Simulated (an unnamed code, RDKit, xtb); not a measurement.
**C6H9NO: ranking a sample of isomers**

A sample of isomers of C6H9NO is drawn. Aim: find which of them has the lowest free energy at 298.15 K, then its properties. The sample is small against all isomers, and the most stable one of this formula need not be in it.

Plan: many cheap relaxations first (GFN2-xTB), then density-functional screening, relaxation at PBE0-D3(BJ)/def2-SVP, vibrations (at GFN2-xTB) and a final energy. The numbers are computed, not measured.

### Step 1. Possible bonding patterns

Isomers were taken from a list of plausible structures; this is a sample, not all of them. That gives 3 candidates.

| label | SMILES | spin |
| --- | --- | --- |
| c193 | C=COC1=C(N)CC1 | singlet |
| c819 | C=CO[C@@H]1CCC1=N | singlet |
| c986 | C=CO[C@@H]1CC=C1N | singlet |

Candidates are built by distance geometry, with a force field where one applies, in up to four conformers (letters a to d).

### Step 2. First filter: tight binding

All 8 starts are relaxed the same way. One of them, c986b (taken from a list of tautomers, embedded by distance geometry and MMFF94), in full:

The input, start.xyz:

```xyz
17
c986b
C     -1.661219     0.255906     0.432132
C     -0.500942     0.019809    -0.253030
C     -1.439442    -1.252800    -2.051209
C     -1.108485    -2.066916    -3.312164
C     -2.029216    -1.141820    -4.078426
C     -2.205346    -0.313402    -3.048325
N     -2.810892     0.833164    -2.828418
O     -0.321097    -0.656055    -1.452744
H     -2.627853    -0.167752     0.075411
H     -1.649450     0.803521     1.372939
H      0.449699     0.408701     0.113192
H     -2.067271    -1.807925    -1.392011
H     -1.385619    -3.105478    -3.262408
H     -0.076163    -2.058885    -3.631918
H     -2.335349    -1.128964    -5.106812
H     -2.601131     1.415713    -1.991232
H     -3.154323     1.440743    -3.633745
```

Command:

```sh
$ xtb start.xyz --gfn 2 --opt
```

Log, shortened:

```text
* xtb version 6.7.1
[...]
          :  # basis functions                  41          :
[...]
          :  # electrons                        44          :
[...]
          :  Hamiltonian                  GFN2-xTB          :
[...]
          :  net charge                          0          :
          :  unpaired electrons                  0          :
[...]
   *** convergence criteria satisfied after 12 iterations ***
[...]
   *** GEOMETRY OPTIMIZATION CONVERGED AFTER 11 ITERATIONS ***
[...]
   *** convergence criteria satisfied after 3 iterations ***
[...]
         ::                     SUMMARY                     ::
         :::::::::::::::::::::::::::::::::::::::::::::::::::::
         :: total energy             -24.338489194263 Eh    ::
         :: gradient norm              0.000298178018 Eh/a0 ::
         :: HOMO-LUMO gap              4.473571162111 eV    ::
         ::.................................................::
         :: SCC energy               -24.679923367837 Eh    ::
         :: -> isotropic ES            0.023950267767 Eh    ::
         :: -> anisotropic ES          0.004615627860 Eh    ::
         :: -> anisotropic XC          0.011100442327 Eh    ::
         :: -> dispersion             -0.011790513694 Eh    ::
         :: repulsion energy           0.341434173573 Eh    ::
         :: add. restraining           0.000000000000 Eh    ::
         :: total charge               0.000000000000 e     ::
         :::::::::::::::::::::::::::::::::::::::::::::::::::::
[...]
        22        2.0000           -0.3546740              -9.6512 (HOMO)
        23                         -0.1902733              -5.1776 (LUMO)
[...]
     #   Z          covCN         q      C6AA      α(0)
     1   6 C        2.833    -0.147    31.767     9.236
     2   6 C        2.784     0.103    25.714     8.306
     3   6 C        4.063     0.106    18.770     6.154
     4   6 C        4.111    -0.065    21.658     6.610
     5   6 C        3.201    -0.095    29.767     8.890
     6   6 C        3.179     0.050    26.470     8.400
     7   7 N        2.631    -0.279    27.222     7.749
     8   8 O        1.704    -0.264    18.372     5.787
     9   1 H        0.926     0.043     2.415     2.430
    10   1 H        0.926     0.035     2.514     2.480
    11   1 H        0.925     0.045     2.385     2.415
    12   1 H        0.924     0.027     2.635     2.539
    13   1 H        0.925     0.034     2.530     2.488
    14   1 H        0.925     0.051     2.302     2.373
[...]
molecular dipole:
                 x           y           z       tot (Debye)
 q only:       -0.350       0.407      -0.042
   full:       -0.271       0.535       0.014       1.525
molecular quadrupole (traceless):
[...]
          | TOTAL ENERGY              -24.338489194263 Eh   |
          | GRADIENT NORM               0.000298178018 Eh/α |
          | HOMO-LUMO GAP               4.473571162111 eV   |
           -------------------------------------------------
[...]
```

### Step 3. What the search left

8 of the 8 relaxations converged. 8 distinct structures remain:

| label | start | SMILES after | spin | energy (kcal/mol) |
| --- | --- | --- | --- | --- |
| c819c | drawn | C=CO[C@@H]1CCC1=N | singlet | 0.0 |
| c819a | drawn | C=CO[C@@H]1CCC1=N | singlet | 1.6 |
| c819b | drawn | C=CO[C@@H]1CCC1=N | singlet | 1.9 |
| c193c | drawn | C=COC1=C(N)CC1 | singlet | 2.7 |
| c193a | drawn | C=COC1=C(N)CC1 | singlet | 2.8 |
| c193b | drawn | C=COC1=C(N)CC1 | singlet | 3.3 |
| c986b | drawn | C=CO[C@@H]1CC=C1N | singlet | 6.9 |
| c986a | drawn | C=CO[C@@H]1CC=C1N | singlet | 8.8 |

### Step 4. Second filter: single points

A choice of the minima (the low ones first, few conformers of a pattern, up to a cap) and the lowest that fell apart get a single point at r2SCAN-D4/def2-SVP on the tight-binding geometry, and one at HF/STO-3G for comparison. Some singlets are also tried as triplets at the same geometry (label ending in t). Within 40 kcal/mol but not screened, among others: c819b, c193b. The first, c819c:

The input, input.yaml:

```yaml
crystal:
  periodic: [false, false, false]
  atoms:
    - symbol: C
      position_ang: [-1.971893, -1.885045, -1.507927]
    - symbol: C
      position_ang: [-1.085606, -2.073058, -0.542730]
    - symbol: C
      position_ang: [-0.795854, 0.201265, 0.065793]
    - symbol: C
      position_ang: [0.017950, 1.157330, 0.958452]
    - symbol: C
      position_ang: [-1.280291, 1.875724, 1.369597]
    - symbol: C
      position_ang: [-2.058710, 0.763621, 0.724604]
    - symbol: "N"
      position_ang: [-3.257001, 0.441572, 0.843584]
    - symbol: O
      position_ang: [-0.495620, -1.160561, 0.262802]
    - symbol: H
      position_ang: [-2.336315, -2.722703, -2.071283]
    - symbol: H
      position_ang: [-2.362523, -0.919259, -1.775721]
    - symbol: H
      position_ang: [-0.717362, -3.058648, -0.291016]
    - symbol: H
      position_ang: [-0.737210, 0.457666, -1.000964]
    - symbol: H
      position_ang: [0.481271, 0.617186, 1.780000]
    - symbol: H
      position_ang: [0.765992, 1.757270, 0.446768]
    - symbol: H
      position_ang: [-1.431239, 2.832895, 0.873319]
    - symbol: H
      position_ang: [-1.459945, 2.001005, 2.434608]
    - symbol: H
      position_ang: [-3.544178, -0.405196, 0.357652]
basis:
  gaussian:
    orbitals: def2-SVP
hamiltonian:
  xc: {name: r2SCAN}
  dispersion: d4
scf:
  lower_state_search: "off"
output: {orbitals: {seedname: orbitals}}
```

Command:

```sh
$ dft run input.yaml --threads 2 --pin off --max-ram 5220MiB --events-out events.jsonl --progress --plain --runs-dir runs
```

Log, shortened:

```text
Warning: RAYON_NUM_THREADS=2 ignored (pool sized by the plan → 2); use --threads N
Functional definition: r2SCAN
  name "r2SCAN"
[...]
1785 factors; their error is unknown
[...]
mean field -9890.43103532 eV, -363.4666365732 hartree, gradient 8.2e-6 eV, S^2 0.000000; 0 other end points of the search recorded, 0 dependent functions left out
reference -9890.43104657 eV, -363.4666369864 hartree; 30, 30 occupied and 127, 127 virtual orbitals, 1785 factors
Total energy: -9890.54205839 eV, -363.4707165955 hartree
Checks for a lower state left out: stability, starts, cluster_reference, orbital_swaps, neighbouring_geometries, increment
```

It took 6.6 s on 2 threads of Intel Xeon at 2.50GHz (Skylake/Cascade Lake), shared host; peak memory 0.22 GiB.

Relative energies in kcal/mol, each column from its lowest structure that stays in one piece:

| label | SMILES | spin | GFN2-xTB | HF/STO-3G | r2SCAN-D4/def2-SVP |
| --- | --- | --- | --- | --- | --- |
| c819c | C=CO[C@@H]1CCC1=N | singlet | 0.0 | 0.6 | 0.0 |
| c193c | C=COC1=C(N)CC1 | singlet | 2.7 | 10.5 | 0.6 |
| c986b | C=CO[C@@H]1CC=C1N | singlet | 6.9 | 14.7 | 1.2 |
| c193a | C=COC1=C(N)CC1 | singlet | 2.8 | 9.7 | 1.5 |
| c819a | C=CO[C@@H]1CCC1=N | singlet | 1.6 | 0.0 | 2.1 |
| c986a | C=CO[C@@H]1CC=C1N | singlet | 8.8 | 15.1 | 3.8 |
| c819ct | C=CO[C@@H]1CCC1=N | triplet | – | – | 87.8 |
| c193ct | C=COC1=C(N)CC1 | triplet | – | – | 92.0 |
| c986bt | C=CO[C@@H]1CC=C1N | triplet | – | – | 92.5 |

### Step 5. Relaxing the best candidates

3 candidates are relaxed at PBE0-D3(BJ)/def2-SVP (chosen among the lowest in one piece). The first, c819c:

The input, input.yaml:

```yaml
crystal:
  periodic: [false, false, false]
  atoms:
    - {symbol: C, position_ang: [-1.971893, -1.885045, -1.507927]}
    - {symbol: C, position_ang: [-1.085606, -2.073058, -0.542730]}
    - {symbol: C, position_ang: [-0.795854, 0.201265, 0.065793]}
    - {symbol: C, position_ang: [0.017950, 1.157330, 0.958452]}
    - {symbol: C, position_ang: [-1.280291, 1.875724, 1.369597]}
    - {symbol: C, position_ang: [-2.058710, 0.763621, 0.724604]}
    - {symbol: "N", position_ang: [-3.257001, 0.441572, 0.843584]}
    - {symbol: O, position_ang: [-0.495620, -1.160561, 0.262802]}
    - {symbol: H, position_ang: [-2.336315, -2.722703, -2.071283]}
    - {symbol: H, position_ang: [-2.362523, -0.919259, -1.775721]}
    - {symbol: H, position_ang: [-0.717362, -3.058648, -0.291016]}
    - {symbol: H, position_ang: [-0.737210, 0.457666, -1.000964]}
    - {symbol: H, position_ang: [0.481271, 0.617186, 1.780000]}
    - {symbol: H, position_ang: [0.765992, 1.757270, 0.446768]}
    - {symbol: H, position_ang: [-1.431239, 2.832895, 0.873319]}
    - {symbol: H, position_ang: [-1.459945, 2.001005, 2.434608]}
    - {symbol: H, position_ang: [-3.544178, -0.405196, 0.357652]}
basis:
  gaussian:
    orbitals: def2-SVP
hamiltonian:
  xc: {name: PBE0}
  dispersion: d3bj
scf:
  lower_state_search: off
relax:
  f_tol: 0.006
```

Command:

```sh
$ dft run input.yaml --threads 2 --pin off --max-ram 5220MiB --events-out events.jsonl --progress --plain --runs-dir runs
```

Log:

```text
Warning: RAYON_NUM_THREADS=2 ignored (pool sized by the plan → 2); use --threads N
The last accepted step is kept in runs//last_step.txt (removed where the run ends without a failure and the disk answers)
Functional definition: PBE0
  name "PBE0"
  parameter a = 0.25
  parameter kappa = 0.804
  parameter beta = 0.06672455060314922
  exchange = (1 - a)*pbe_x(kappa = kappa, mu = beta*pi^2/3) + a*exact_x
  correlation = pbe_c(beta = beta)
these checks for a lower state are left out or cut short: stability, starts, cluster_reference, orbital_swaps, neighbouring_geometries, increment
1801 factors; integrals over basis functions are off by at most 3.3e-4 eV
mean field evaluation 1: about -9875.8476 eV, gradient 6.2e1 eV
mean field evaluation 2: about -9874.5471 eV, gradient 6.6e1 eV
mean field evaluation 4: about -9884.7813 eV, gradient 3.7e0 eV
mean field evaluation 8: about -9884.8801 eV, gradient 1.1e-1 eV
mean field evaluation 16: about -9884.8801 eV, gradient 2.8e-5 eV
mean field -9884.88009545 eV, -363.2626432953 hartree, gradient 4.0e-6 eV, S^2 0.000000; 0 other end points of the search recorded, 0 dependent functions left out
the calculation of the forces begins
reference -9884.88012676 eV, -363.2626444462 hartree; 30, 30 occupied and 127, 127 virtual orbitals, 1801 factors
relax step   1: F+E_penalty+E_count = -9885.23916058 eV  Δ(F+E_penalty+E_count) = +0.000e0 eV  max|allowed force component| = 1.053e0 eV/Å  Δτ_max = 0.0000 Å  (16 SCF iters, accepted)
these checks for a lower state are left out or cut short: stability, starts, cluster_reference, orbital_swaps, neighbouring_geometries, increment
1801 factors; integrals over basis functions are off by at most 3.4e-4 eV
mean field -9884.93438915 eV, -363.2646385522 hartree, gradient 1.4e-6 eV, S^2 0.000000; 0 other end points of the search recorded, 0 dependent functions left out
the calculation of the forces begins
reference -9884.93442054 eV, -363.2646397055 hartree; 30, 30 occupied and 127, 127 virtual orbitals, 1801 factors
relax step   2: F+E_penalty+E_count = -9885.29419891 eV  Δ(F+E_penalty+E_count) = -5.504e-2 eV  max|allowed force component| = 4.158e-1 eV/Å  Δτ_max = 0.0502 Å  (22 SCF iters, accepted)
these checks for a lower state are left out or cut short: stability, starts, cluster_reference, orbital_swaps, neighbouring_geometries, increment
1801 factors; integrals over basis functions are off by at most 3.4e-4 eV
mean field evaluation 32: about -9884.9498 eV, gradient 1.7e-6 eV
mean field -9884.94983851 eV, -363.2652063057 hartree, gradient 1.7e-6 eV, S^2 0.000000; 0 other end points of the search recorded, 0 dependent functions left out
the calculation of the forces begins
reference -9884.94986991 eV, -363.2652074596 hartree; 30, 30 occupied and 127, 127 virtual orbitals, 1801 factors
relax step   3: F+E_penalty+E_count = -9885.31045112 eV  Δ(F+E_penalty+E_count) = -1.625e-2 eV  max|allowed force component| = 1.606e-1 eV/Å  Δτ_max = 0.1045 Å  (21 SCF iters, accepted)
[... from here on, the SCF cycles and remarks between the steps are left out ...]
relax step   4: F+E_penalty+E_count = -9885.31317864 eV  Δ(F+E_penalty+E_count) = -2.728e-3 eV  max|allowed force component| = 2.213e-1 eV/Å  Δτ_max = 0.0516 Å  (22 SCF iters, accepted)
relax step   5: F+E_penalty+E_count = -9885.31470079 eV  Δ(F+E_penalty+E_count) = -1.522e-3 eV  max|allowed force component| = 1.722e-1 eV/Å  Δτ_max = 0.0515 Å  (21 SCF iters, accepted)
relax step   6: F+E_penalty+E_count = -9885.32249869 eV  Δ(F+E_penalty+E_count) = -7.798e-3 eV  max|allowed force component| = 1.539e-1 eV/Å  Δτ_max = 0.0545 Å  (22 SCF iters, accepted)
relax step   7: F+E_penalty+E_count = -9885.32528009 eV  Δ(F+E_penalty+E_count) = -2.781e-3 eV  max|allowed force component| = 9.371e-2 eV/Å  Δτ_max = 0.0478 Å  (22 SCF iters, accepted)
relax step   8: F+E_penalty+E_count = -9885.32698554 eV  Δ(F+E_penalty+E_count) = -1.705e-3 eV  max|allowed force component| = 6.173e-2 eV/Å  Δτ_max = 0.0644 Å  (21 SCF iters, accepted)
relax step   9: F+E_penalty+E_count = -9885.32738127 eV  Δ(F+E_penalty+E_count) = -3.957e-4 eV  max|allowed force component| = 3.125e-2 eV/Å  Δτ_max = 0.0178 Å  (22 SCF iters, accepted)
relax step  10: F+E_penalty+E_count = -9885.32749423 eV  Δ(F+E_penalty+E_count) = -1.130e-4 eV  max|allowed force component| = 2.191e-2 eV/Å  Δτ_max = 0.0050 Å  (15 SCF iters, accepted)
these checks for a lower state are left out or cut short: stability, starts, cluster_reference, orbital_swaps, neighbouring_geometries, increment
1801 factors; integrals over basis functions are off by at most 3.4e-4 eV
mean field -9884.96624444 eV, -363.2658092125 hartree, gradient 1.3e-6 eV, S^2 0.000000; 0 other end points of the search recorded, 0 dependent functions left out
the calculation of the forces begins
reference -9884.96627572 eV, -363.2658103621 hartree; 30, 30 occupied and 127, 127 virtual orbitals, 1801 factors
relax step  11: F+E_penalty+E_count = -9885.32753688 eV  Δ(F+E_penalty+E_count) = -4.266e-5 eV  max|allowed force component| = 5.609e-3 eV/Å  Δτ_max = 0.0029 Å  (14 SCF iters, accepted)
Total energy: -9885.32756817 eV, -363.2790876144 hartree
Atom 0 at    -1.996221    -1.796597    -1.543680 Å, force     0.000908    -0.000638    -0.003178 eV/Å
Atom 1 at    -1.089806    -2.053495    -0.593573 Å, force     0.001456    -0.002574     0.001052 eV/Å
Atom 2 at    -0.791827     0.170688     0.106370 Å, force     0.003458    -0.000900    -0.003269 eV/Å
Atom 3 at    -0.001092     1.125480     1.013871 Å, force    -0.002450     0.000764     0.000841 eV/Å
Atom 4 at    -1.298167     1.935182     1.257166 Å, force     0.002463     0.000522    -0.000716 eV/Å
Atom 5 at    -2.060481     0.727104     0.754890 Å, force     0.002618    -0.000591    -0.000839 eV/Å
Atom 6 at    -3.218351     0.304447     1.012348 Å, force    -0.005609     0.001575     0.005135 eV/Å
Atom 7 at    -0.496883    -1.187640     0.248470 Å, force    -0.004571    -0.000979     0.001374 eV/Å
Atom 8 at    -2.362838    -2.621454    -2.155090 Å, force    -0.000917     0.001865     0.003037 eV/Å
Atom 9 at    -2.398562    -0.801014    -1.740469 Å, force     0.000646    -0.001645     0.000312 eV/Å
Atom 10 at    -0.721438    -3.067392    -0.410620 Å, force     0.000264     0.001758    -0.002481 eV/Å
Atom 11 at    -0.724415     0.473007    -0.957205 Å, force     0.000264    -0.000903     0.000897 eV/Å
Atom 12 at     0.319133     0.591780     1.919683 Å, force     0.000695    -0.001121     0.000235 eV/Å
Atom 13 at     0.857750     1.641163     0.565122 Å, force    -0.000126     0.001210    -0.000728 eV/Å
Atom 14 at    -1.396849     2.799463     0.581121 Å, force     0.000680     0.003403    -0.002449 eV/Å
Atom 15 at    -1.528365     2.258695     2.281607 Å, force    -0.002050    -0.000323     0.003257 eV/Å
Atom 16 at    -3.360123    -0.618352     0.587530 Å, force     0.002273    -0.001423    -0.002481 eV/Å
Dipole moment:     0.324796     0.033984    -0.223231 e Å
Checks for a lower state left out: stability, starts, cluster_reference, orbital_swaps, neighbouring_geometries, increment
```

Wall time 2.2 min (2 threads of Intel Xeon at 2.50GHz (Skylake/Cascade Lake), shared host); peak memory 0.45 GiB.

Energy change by step (eV): 0.0000, -0.0550, -0.0713, -0.0740, -0.0755, -0.0833, -0.0861, -0.0878, -0.0882, -0.0883, -0.0884.

After the run. Some bond lengths: C1–C2 1.338 Å, C3–C4 1.536 Å, C4–C5 1.548 Å, C3–C6 1.530 Å, C5–C6 1.514 Å, C6–N7 1.259 Å, C2–O8 1.345 Å, C3–O8 1.397 Å, C1–H9 1.090 Å, C1–H10 1.092 Å, C2–H11 1.094 Å, C3–H12 1.108 Å, C4–H13 1.099 Å, C4–H14 1.098 Å, C5–H15 1.102 Å, C5–H16 1.099 Å. Some angles: C1–C2–O8 128.3°, C3–C4–C5 89.2°, C4–C3–C6 87.2°, C4–C3–O8 115.8°, C6–C3–O8 119.1°, C4–C5–C6 87.3°, C3–C6–C5 90.8°, C3–C6–N7 136.7°, C5–C6–N7 131.5°, C2–O8–C3 118.0°.

### Step 6. After refinement

| label | spin | r2SCAN-D4/def2-SVP (kcal/mol) | PBE0-D3(BJ)/def2-SVP, relaxed (kcal/mol) | time |
| --- | --- | --- | --- | --- |
| c819c | singlet | 0.0 | 0.0 | 2.2 min |
| c193c | singlet | 0.6 | 0.9 | 2.1 min |
| c986b | singlet | 1.2 | 1.7 | 1.9 min |

c819c: Some bond lengths: C1–C2 1.338 Å, C3–C4 1.536 Å, C4–C5 1.548 Å, C3–C6 1.530 Å, C5–C6 1.514 Å, C6–N7 1.259 Å, C2–O8 1.345 Å, C3–O8 1.397 Å, C1–H9 1.090 Å, C1–H10 1.092 Å, C2–H11 1.094 Å, C3–H12 1.108 Å, C4–H13 1.099 Å, C4–H14 1.098 Å, C5–H15 1.102 Å, C5–H16 1.099 Å. Some angles: C1–C2–O8 128.3°, C3–C4–C5 89.2°, C4–C3–C6 87.2°, C4–C3–O8 115.8°, C6–C3–O8 119.1°, C4–C5–C6 87.3°, C3–C6–C5 90.8°, C3–C6–N7 136.7°, C5–C6–N7 131.5°, C2–O8–C3 118.0°.

c193c: Some bond lengths: C1–C2 1.337 Å, C3–C4 1.352 Å, C4–C5 1.507 Å, C3–C6 1.497 Å, C5–C6 1.560 Å, C4–N7 1.374 Å, C2–O8 1.351 Å, C3–O8 1.359 Å, C1–H9 1.091 Å, C1–H10 1.091 Å, C2–H11 1.094 Å, N7–H12 1.013 Å, N7–H13 1.012 Å, C5–H14 1.103 Å, C5–H15 1.103 Å, C6–H16 1.103 Å. Some angles: C1–C2–O8 128.3°, C3–C4–C5 92.4°, C3–C4–N7 137.9°, C5–C4–N7 129.5°, C4–C3–C6 95.6°, C4–C3–O8 136.7°, C6–C3–O8 127.7°, C4–C5–C6 87.0°, C3–C6–C5 85.0°, C2–O8–C3 120.8°.

c986b: Some bond lengths: C1–C2 1.340 Å, C3–C4 1.546 Å, C4–C5 1.512 Å, C3–C6 1.512 Å, C5–C6 1.352 Å, C6–N7 1.368 Å, C2–O8 1.340 Å, C3–O8 1.411 Å, C1–H9 1.092 Å, C1–H10 1.090 Å, C2–H11 1.095 Å, C3–H12 1.106 Å, C4–H13 1.104 Å, C4–H14 1.102 Å, C5–H15 1.091 Å, N7–H16 1.013 Å. Some angles: C1–C2–O8 128.7°, C3–C4–C5 85.8°, C4–C3–C6 86.7°, C4–C3–O8 113.4°, C6–C3–O8 117.7°, C4–C5–C6 94.1°, C3–C6–C5 93.1°, C3–C6–N7 129.2°, C5–C6–N7 137.4°, C2–O8–C3 118.0°.

[end of part 1 of 2]
